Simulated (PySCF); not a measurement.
**Ways to converge the SCF of FrO**

Aim: find out which solver settings change the answer for FrO.

Program: PySCF 2.14.0. Level of theory: method and basis as typed in the scripts. These are calculated values, not measurements.

5 further runs of the same task are left out: 1 for a known fault of the program, 4 that didn't finish.

**1. Where the work starts**

FrO: 2 atoms, charge 0, spin multiplicity 2.

Bond lengths: Fr1–O2 2.609 Å.

**2. The base run**

input.py reads:

```python
from pyscf import gto, scf
from pyscf.prop.polarizability import uhf as pol

mol = gto.M(
    atom='Fr 0 0 0; O 0 0 2.609',
    basis='jorge-dzp-dkh',
    charge=0,
    spin=1,
    verbose=4,
)
mf = scf.UHF(mol)
mf = mf.sfx2c1e()
mf.kernel()
print('polarizability (a.u.)')
print(pol.Polarizability(mf).polarizability().round(4))
mf.dip_moment()
print('orbital energies (hartree):', [e[max(0, n-3):n+3].round(4) for e, n in zip(mf.mo_energy, mol.nelec)])
```

On the command line:

```sh
OMP_NUM_THREADS=1 python input.py
```

Its log is not repeated here.

It gives: E(SCF) = -24318.414748 Eh, 11 cycles, ⟨S²⟩ = 0.755, μ = 9.76 D, α(xx, yy, zz) = 24.5, 24.5, 30.5 bohr³.

The bond length is a typed value, not an optimised one.

**3. DIIS space 20**

Variant 1 changes DIIS space: default → 20.

Changes to input.py since step 2:

```diff
@@ -12,2 +12,3 @@
 mf = mf.sfx2c1e()
+mf.diis_space = 20
 mf.kernel()
```

On the command line:

```sh
OMP_NUM_THREADS=1 python input.py
```

The program printed:

```text
PySCF version 2.14.0

[INPUT] verbose = 4
[INPUT] num. atoms = 2
[INPUT] num. electrons = 95
[INPUT] charge = 0
[INPUT] spin (= nelec alpha-beta = 2S) = 1
[INPUT] symmetry False subgroup None
[INPUT] Mole.unit = angstrom
[INPUT] Symbol           X                Y                Z      unit          X                Y                Z       unit  Magmom
[INPUT]  1 Fr     0.000000000000   0.000000000000   0.000000000000 AA    0.000000000000   0.000000000000   0.000000000000 Bohr   0.0
[INPUT]  2 O      0.000000000000   0.000000000000   2.609000000000 AA    0.000000000000   0.000000000000   4.930295458990 Bohr   0.0

nuclear repulsion = 141.168010272258
number of shells = 28
number of NR pGTOs = 174
number of NR cGTOs = 72
basis = jorge-dzp-dkh
ecp = {}

******** <class 'pyscf.x2c.sfx2c1e.sfX2C1eUHF'> ********
method = sfX2C1eUHF
initial guess = minao
damping factor = 0
level_shift factor = 0
DIIS = <class 'pyscf.scf.diis.CDIIS'>
diis_start_cycle = 1
diis_space = 20
diis_damp = 0
SCF conv_tol = 1e-09
SCF conv_tol_grad = None
SCF max_cycles = 50
direct_scf = True
direct_scf_tol = 1e-13
number electrons alpha = 48  beta = 47

******** <class 'pyscf.x2c.sfx2c1e.SpinFreeX2CHelper'> ********
approx = 1e
xuncontract = 1
Set gradient conv threshold to 3.16228e-05
init E= -24306.1821504907
[... the frontier-level lines of each cycle are left out ...]

cycle= 1 E= -24318.3002050374  delta_E= -12.1  |g|= 0.485  |ddm|= 1.69
cycle= 2 E= -24318.3852817705  delta_E= -0.0851  |g|= 0.254  |ddm|= 0.78
cycle= 3 E= -24318.4132020643  delta_E= -0.0279  |g|= 0.0415  |ddm|= 0.237
cycle= 4 E= -24318.4145417095  delta_E= -0.00134  |g|= 0.0114  |ddm|= 0.0678
cycle= 5 E= -24318.4147072708  delta_E= -0.000166  |g|= 0.0046  |ddm|= 0.0291
cycle= 6 E= -24318.4147414136  delta_E= -3.41e-05  |g|= 0.00172  |ddm|= 0.0124
cycle= 7 E= -24318.4147468493  delta_E= -5.44e-06  |g|= 0.000587  |ddm|= 0.00448
cycle= 8 E= -24318.4147475957  delta_E= -7.46e-07  |g|= 0.000182  |ddm|= 0.00205
cycle= 9 E= -24318.4147476627  delta_E= -6.7e-08  |g|= 4.57e-05  |ddm|= 0.000605
cycle= 10 E= -24318.4147476655  delta_E= -2.8e-09  |g|= 1.19e-05  |ddm|= 0.000124
cycle= 11 E= -24318.4147476657  delta_E= -1.93e-10  |g|= 2.34e-06  |ddm|= 3.75e-05
Extra cycle  E= -24318.4147476657  delta_E= -3.64e-11  |g|= 1.15e-06  |ddm|= 5.5e-06
converged SCF energy = -24318.4147476657  <S^2> = 0.75502193  2S+1 = 2.0050156
polarizability (a.u.)
Isotropic polarizability 26.4747011484
Polarizability anisotropy 5.966673426
[[24.4858 -0.     -0.    ]
 [-0.     24.4858 -0.    ]
 [-0.     -0.     30.4525]]
Dipole moment(X, Y, Z, Debye): -0.00000, -0.00000, -9.76477
orbital energies (hartree): [array([-0.3982, -0.3199, -0.3199,  0.0264,  0.216 ,  0.216 ]), array([-0.5941, -0.2727, -0.2727,  0.0268,  0.216 ,  0.216 ])]
```

Run time: 2.1 s. Hardware: 1 thread of AMD EPYC 9R45, shared host.

Result: E(SCF) = -24318.414748 Eh (no change), 11 cycles, ⟨S²⟩ = 0.755, μ = 9.76 D, α(xx, yy, zz) = 24.5, 24.5, 30.5 bohr³.

**4. DIIS space 4**

Variant 2 changes DIIS space: default → 4.

Changes to input.py since step 2:

```diff
@@ -12,2 +12,3 @@
 mf = mf.sfx2c1e()
+mf.diis_space = 4
 mf.kernel()
```

On the command line:

```sh
OMP_NUM_THREADS=1 python input.py
```

The program printed:

```text
[... 27 set-up lines left out, the same as in an earlier log ...]
diis_space = 4
[... 12 set-up lines left out, the same as in an earlier log ...]
init E= -24306.1821504907
[... the frontier-level lines of each cycle are left out ...]

cycle= 1 E= -24318.3002050374  delta_E= -12.1  |g|= 0.485  |ddm|= 1.69
cycle= 2 E= -24318.3852817705  delta_E= -0.0851  |g|= 0.254  |ddm|= 0.78
cycle= 3 E= -24318.4132020643  delta_E= -0.0279  |g|= 0.0415  |ddm|= 0.237
cycle= 4 E= -24318.4145417095  delta_E= -0.00134  |g|= 0.0114  |ddm|= 0.0678
cycle= 5 E= -24318.4147072708  delta_E= -0.000166  |g|= 0.0046  |ddm|= 0.0291
cycle= 6 E= -24318.4147397767  delta_E= -3.25e-05  |g|= 0.00193  |ddm|= 0.0113
cycle= 7 E= -24318.4147467394  delta_E= -6.96e-06  |g|= 0.000647  |ddm|= 0.00525
cycle= 8 E= -24318.4147474985  delta_E= -7.59e-07  |g|= 0.000279  |ddm|= 0.00174
cycle= 9 E= -24318.4147476386  delta_E= -1.4e-07  |g|= 0.000133  |ddm|= 0.000741
cycle= 10 E= -24318.4147476636  delta_E= -2.5e-08  |g|= 4.21e-05  |ddm|= 0.000348
cycle= 11 E= -24318.4147476655  delta_E= -1.93e-09  |g|= 1.26e-05  |ddm|= 8.74e-05
cycle= 12 E= -24318.4147476657  delta_E= -1.64e-10  |g|= 4.15e-06  |ddm|= 3.5e-05
Extra cycle  E= -24318.4147476657  delta_E= -4e-11  |g|= 2.14e-06  |ddm|= 8.46e-06
converged SCF energy = -24318.4147476657  <S^2> = 0.7550217  2S+1 = 2.0050154
polarizability (a.u.)
Isotropic polarizability 26.4743783626
Polarizability anisotropy 5.96716221733
[[24.4853 -0.     -0.    ]
 [-0.     24.4853 -0.    ]
 [-0.     -0.     30.4525]]
Dipole moment(X, Y, Z, Debye): -0.00000, -0.00000, -9.76477
orbital energies (hartree): [array([-0.3982, -0.3199, -0.3199,  0.0264,  0.216 ,  0.216 ]), array([-0.5941, -0.2727, -0.2727,  0.0268,  0.216 ,  0.216 ])]
```

It took 2.2 s on 1 thread of AMD EPYC 9R45, shared host.

This run: E(SCF) = -24318.414748 Eh (no change), 12 cycles, ⟨S²⟩ = 0.755, μ = 9.76 D, α(xx, yy, zz) = 24.5, 24.5, 30.5 bohr³.

**5. Damping 0.8**

Variant 3 changes damping: none → 0.8.

Changes to input.py since step 2:

```diff
@@ -12,2 +12,4 @@
 mf = mf.sfx2c1e()
+mf.damp = 0.8
+mf.diis_start_cycle = 8
 mf.kernel()
```

On the command line:

```sh
OMP_NUM_THREADS=1 python input.py
```

The program printed:

```text
[... 23 set-up lines left out, the same as in an earlier log ...]
damping factor = 0.8
[... 2 set-up lines left out, the same as in an earlier log ...]
diis_start_cycle = 8
diis_space = 8
[... 12 set-up lines left out, the same as in an earlier log ...]
init E= -24306.1821504907
[... the frontier-level lines of each cycle are left out ...]

cycle= 1 E= -24318.3002050374  delta_E= -12.1  |g|= 0.485  |ddm|= 1.69
cycle= 2 E= -24318.363662945  delta_E= -0.0635  |g|= 0.333  |ddm|= 0.203
cycle= 3 E= -24318.3878630358  delta_E= -0.0242  |g|= 0.243  |ddm|= 0.13
cycle= 4 E= -24318.3992664981  delta_E= -0.0114  |g|= 0.184  |ddm|= 0.0952
cycle= 5 E= -24318.4052475597  delta_E= -0.00598  |g|= 0.142  |ddm|= 0.073
cycle= 6 E= -24318.4086227025  delta_E= -0.00338  |g|= 0.111  |ddm|= 0.0573
cycle= 7 E= -24318.4106398248  delta_E= -0.00202  |g|= 0.0887  |ddm|= 0.0456
cycle= 8 E= -24318.4141825877  delta_E= -0.00354  |g|= 0.0256  |ddm|= 0.179
cycle= 9 E= -24318.414594463  delta_E= -0.000412  |g|= 0.0124  |ddm|= 0.0418
cycle= 10 E= -24318.4146908069  delta_E= -9.63e-05  |g|= 0.00577  |ddm|= 0.014
cycle= 11 E= -24318.4147371039  delta_E= -4.63e-05  |g|= 0.00219  |ddm|= 0.0136
cycle= 12 E= -24318.4147461403  delta_E= -9.04e-06  |g|= 0.000815  |ddm|= 0.0057
cycle= 13 E= -24318.4147475177  delta_E= -1.38e-06  |g|= 0.000265  |ddm|= 0.00242
cycle= 14 E= -24318.4147476633  delta_E= -1.46e-07  |g|= 4.02e-05  |ddm|= 0.000984
cycle= 15 E= -24318.4147476655  delta_E= -2.23e-09  |g|= 1.19e-05  |ddm|= 0.000106
cycle= 16 E= -24318.4147476657  delta_E= -1.96e-10  |g|= 2.77e-06  |ddm|= 2.98e-05
Extra cycle  E= -24318.4147476657  delta_E= -7.28e-12  |g|= 1.39e-06  |ddm|= 6.19e-06
converged SCF energy = -24318.4147476657  <S^2> = 0.75502195  2S+1 = 2.0050157
polarizability (a.u.)
Isotropic polarizability 26.4746840511
Polarizability anisotropy 5.96670474546
[[24.4858 -0.     -0.    ]
 [-0.     24.4858 -0.    ]
 [-0.     -0.     30.4525]]
Dipole moment(X, Y, Z, Debye): -0.00000, -0.00000, -9.76476
orbital energies (hartree): [array([-0.3982, -0.3199, -0.3199,  0.0264,  0.216 ,  0.216 ]), array([-0.5941, -0.2727, -0.2727,  0.0268,  0.216 ,  0.216 ])]
```

It took 2.2 s on 1 thread of AMD EPYC 9R45, shared host.

This run: E(SCF) = -24318.414748 Eh (no change), 16 cycles, ⟨S²⟩ = 0.755, μ = 9.76 D, α(xx, yy, zz) = 24.5, 24.5, 30.5 bohr³.

The script also starts DIIS later, which adds to the count of cycles.

**6. Point-group symmetry on**

Variant 4 changes point-group symmetry: off → on.

Changes to input.py since step 2:

```diff
@@ -8,2 +8,3 @@
     spin=1,
+    symmetry=True,
     verbose=4,
```

On the command line:

```sh
OMP_NUM_THREADS=1 python input.py
```

The program printed, shortened:

```text
[lines on the frontier levels of each cycle are left out]
[... 7 set-up lines left out, the same as in an earlier log ...]
[INPUT] symmetry True subgroup None
[... 6 set-up lines left out, the same as in an earlier log ...]
point group symmetry = Coov
symmetry origin: [0.         0.         0.41518278]
symmetry axis x: [1. 0. 0.]
symmetry axis y: [0. 1. 0.]
symmetry axis z: [0. 0. 1.]
num. orbitals of irrep A1 = 28
num. orbitals of irrep E1x = 15
num. orbitals of irrep E1y = 15
num. orbitals of irrep E2x = 6
num. orbitals of irrep E2y = 6
num. orbitals of irrep E3x = 1
num. orbitals of irrep E3y = 1
[... 6 set-up lines left out, the same as in an earlier log ...]
******** <class 'pyscf.x2c.sfx2c1e.sfX2C1eSymAdaptedUHF'> ********
method = sfX2C1eSymAdaptedUHF
[... 17 set-up lines left out, the same as in an earlier log ...]
Freeze 0 electrons in irreps []
    95 free electrons in irreps A1 E1x E1y E2x E2y E3x E3y
[... 1 set-up line left out, the same as in an earlier log ...]
init E= -24306.1821504907

cycle= 1 E= -24318.3002050375  delta_E= -12.1  |g|= 0.485  |ddm|= 1.69
cycle= 2 E= -24318.3852817705  delta_E= -0.0851  |g|= 0.254  |ddm|= 0.78
cycle= 3 E= -24318.4132020643  delta_E= -0.0279  |g|= 0.0415  |ddm|= 0.237
cycle= 4 E= -24318.4145417095  delta_E= -0.00134  |g|= 0.0114  |ddm|= 0.0678
cycle= 5 E= -24318.4147072708  delta_E= -0.000166  |g|= 0.0046  |ddm|= 0.0291
cycle= 6 E= -24318.4147414136  delta_E= -3.41e-05  |g|= 0.00172  |ddm|= 0.0124
cycle= 7 E= -24318.4147468493  delta_E= -5.44e-06  |g|= 0.000587  |ddm|= 0.00448
cycle= 8 E= -24318.4147475957  delta_E= -7.46e-07  |g|= 0.000182  |ddm|= 0.00205
cycle= 9 E= -24318.4147476627  delta_E= -6.7e-08  |g|= 4.57e-05  |ddm|= 0.000605
cycle= 10 E= -24318.4147476655  delta_E= -2.76e-09  |g|= 1.2e-05  |ddm|= 0.000124
cycle= 11 E= -24318.4147476657  delta_E= -2.15e-10  |g|= 2.36e-06  |ddm|= 3.8e-05
Extra cycle  E= -24318.4147476657  delta_E= -2.18e-11  |g|= 1.16e-06  |ddm|= 5.55e-06
converged SCF energy = -24318.4147476657  <S^2> = 0.75502194  2S+1 = 2.0050156
polarizability (a.u.)
Isotropic polarizability 26.474703882
Polarizability anisotropy 5.96666782802
[[24.4858 -0.     -0.    ]
 [-0.     24.4858 -0.    ]
 [-0.     -0.     30.4525]]
Dipole moment(X, Y, Z, Debye):  0.00000, -0.00000, -9.76477
orbital energies (hartree): [array([-0.3982, -0.3199, -0.3199,  0.0264,  0.216 ,  0.216 ]), array([-0.5941, -0.2727, -0.2727,  0.0268,  0.216 ,  0.216 ])]
```

Wall time 2 s (1 thread of AMD EPYC 9R45, shared host).

This run: E(SCF) = -24318.414748 Eh (no change), 11 cycles, ⟨S²⟩ = 0.755, μ = 9.76 D, α(xx, yy, zz) = 24.5, 24.5, 30.5 bohr³.

**7. Smearing width 0.2 hartree**

Variant 5 changes smearing width: none → 0.2 hartree; step after the SCF: polarizability → none.

input.py reads:

```python
from pyscf import gto, scf

mol = gto.M(
    atom='Fr 0 0 0; O 0 0 2.609',
    basis='jorge-dzp-dkh',
    charge=0,
    spin=1,
    verbose=4,
)
mf = scf.UHF(mol)
mf = mf.sfx2c1e()
mf = scf.addons.smearing_(mf, sigma=0.2, method='fermi')
mf.kernel()
mf.dip_moment()
print('orbital energies (hartree):', [e[max(0, n-3):n+3].round(4) for e, n in zip(mf.mo_energy, mol.nelec)])
```

On the command line:

```sh
OMP_NUM_THREADS=1 python input.py
```

The program printed:

```text
[... 20 set-up lines left out, the same as in an earlier log ...]
******** <class 'pyscf.scf.smearing.SmearingsfX2C1eUHF'> ********
method = SmearingsfX2C1eUHF
[... 18 set-up lines left out, the same as in an earlier log ...]
init E= -24306.1821504907
    sigma = 0.2  Optimized mu = -0.318752978649  entropy = 11.0409541022
    Total E(T) = -24317.1098767219  Free energy = -24319.3180675424  E0 = -24318.2139721321
cycle= 1 E= -24317.1098767219  delta_E= -10.9  |g|= 0.356  |ddm|= 1.41
    sigma = 0.2  Optimized mu = -0.241417864901  entropy = 11.4661536635
    Total E(T) = -24317.0296704904  Free energy = -24319.3229012231  E0 = -24318.1762858567
cycle= 2 E= -24317.0296704904  delta_E= 0.0802  |g|= 0.148  |ddm|= 0.443
    sigma = 0.2  Optimized mu = -0.238051325751  entropy = 11.8170976895
    Total E(T) = -24316.9452796392  Free energy = -24319.3086991771  E0 = -24318.1269894082
cycle= 3 E= -24316.9452796392  delta_E= 0.0844  |g|= 0.245  |ddm|= 0.368
    sigma = 0.2  Optimized mu = -0.25065156205  entropy = 11.5413912172
    Total E(T) = -24317.0210116094  Free energy = -24319.3292898529  E0 = -24318.1751507311
cycle= 4 E= -24317.0210116094  delta_E= -0.0757  |g|= 0.0107  |ddm|= 0.187
    sigma = 0.2  Optimized mu = -0.24767903819  entropy = 11.5635726026
    Total E(T) = -24317.0166078477  Free energy = -24319.3293223682  E0 = -24318.1729651079
cycle= 5 E= -24317.0166078477  delta_E= 0.0044  |g|= 0.00277  |ddm|= 0.0118
    sigma = 0.2  Optimized mu = -0.247712060895  entropy = 11.5669305057
    Total E(T) = -24317.015939421  Free energy = -24319.3293255222  E0 = -24318.1726324716
cycle= 6 E= -24317.015939421  delta_E= 0.000668  |g|= 0.000723  |ddm|= 0.0047
    sigma = 0.2  Optimized mu = -0.247730462628  entropy = 11.5662638605
    Total E(T) = -24317.0160732525  Free energy = -24319.3293260246  E0 = -24318.1726996386
cycle= 7 E= -24317.0160732525  delta_E= -0.000134  |g|= 0.000174  |ddm|= 0.000822
    sigma = 0.2  Optimized mu = -0.247734769954  entropy = 11.5662064036
    Total E(T) = -24317.0160849475  Free energy = -24319.3293262282  E0 = -24318.1727055878
cycle= 8 E= -24317.0160849475  delta_E= -1.17e-05  |g|= 0.000116  |ddm|= 0.000837
    sigma = 0.2  Optimized mu = -0.247728630182  entropy = 11.5663638268
    Total E(T) = -24317.016053472  Free energy = -24319.3293262373  E0 = -24318.1726898546
cycle= 9 E= -24317.016053472  delta_E= 3.15e-05  |g|= 1.73e-05  |ddm|= 0.000173
    sigma = 0.2  Optimized mu = -0.247728871424  entropy = 11.5663493974
    Total E(T) = -24317.0160563579  Free energy = -24319.3293262374  E0 = -24318.1726912977
cycle= 10 E= -24317.0160563579  delta_E= -2.89e-06  |g|= 9.89e-07  |ddm|= 1.52e-05
    sigma = 0.2  Optimized mu = -0.247728916056  entropy = 11.5663495128
    Total E(T) = -24317.0160563348  Free energy = -24319.3293262374  E0 = -24318.1726912861
cycle= 11 E= -24317.0160563348  delta_E= 2.31e-08  |g|= 7.65e-07  |ddm|= 1.16e-06
    sigma = 0.2  Optimized mu = -0.247728944702  entropy = 11.5663487845
    Total E(T) = -24317.0160564805  Free energy = -24319.3293262374  E0 = -24318.1726913589
cycle= 12 E= -24317.0160564805  delta_E= -1.46e-07  |g|= 4.03e-08  |ddm|= 5.43e-07
    sigma = 0.2  Optimized mu = -0.247728946017  entropy = 11.5663487618
    Total E(T) = -24317.016056485  Free energy = -24319.3293262374  E0 = -24318.1726913612
cycle= 13 E= -24317.016056485  delta_E= -4.54e-09  |g|= 1.85e-08  |ddm|= 1.62e-08
    sigma = 0.2  Optimized mu = -0.247728945869  entropy = 11.5663487546
    Total E(T) = -24317.0160564865  Free energy = -24319.3293262374  E0 = -24318.1726913619
cycle= 14 E= -24317.0160564865  delta_E= -1.46e-09  |g|= 9.92e-09  |ddm|= 1.3e-08
    sigma = 0.2  Optimized mu = -0.247728945697  entropy = 11.5663487482
    Total E(T) = -24317.0160564877  Free energy = -24319.3293262374  E0 = -24318.1726913625
cycle= 15 E= -24317.0160564877  delta_E= -1.26e-09  |g|= 5.14e-09  |ddm|= 1.09e-08
    sigma = 0.2  Optimized mu = -0.247728945561  entropy = 11.5663487496
    Total E(T) = -24317.0160564875  Free energy = -24319.3293262374  E0 = -24318.1726913624
cycle= 16 E= -24317.0160564875  delta_E= 2.69e-10  |g|= 3.97e-09  |ddm|= 3.23e-09
    sigma = 0.2  Optimized mu = -0.247728945124  entropy = 11.566348757
    Total E(T) = -24317.016056486  Free energy = -24319.3293262374  E0 = -24318.1726913617
Extra cycle  E= -24317.016056486  delta_E= 1.45e-09  |g|= 4.04e-09  |ddm|= 5.71e-09
converged SCF energy = -24317.016056486  <S^2> = -1.1368684e-13  2S+1 = 1
Dipole moment(X, Y, Z, Debye):  0.00000,  0.00000, -1.33256
orbital energies (hartree): [array([-0.4162, -0.4162, -0.3968, -0.009 ,  0.1837,  0.1837]), array([-0.6177, -0.4162, -0.4162, -0.3968, -0.009 ,  0.1837])]
```

Wall time 1.6 s (1 thread of AMD EPYC 9R45, shared host).

The smearing width (0.2 hartree) was meant as a poor choice, so the numbers below may not describe FrO as the base run means it. This run: E(SCF) = -24317.016056 Eh, ⟨S²⟩ = 0.000, μ = 1.33 D.

Smearing with one chemical potential does not keep the typed spin. The energy is that at the smeared occupations, without the entropy term. Smearing with one chemical potential need not keep the typed spin, and ⟨S²⟩ has no meaning at fractional occupations. Both spins end with the same levels: the smearing has lost the typed open shell.

[end of part 1 of 2]
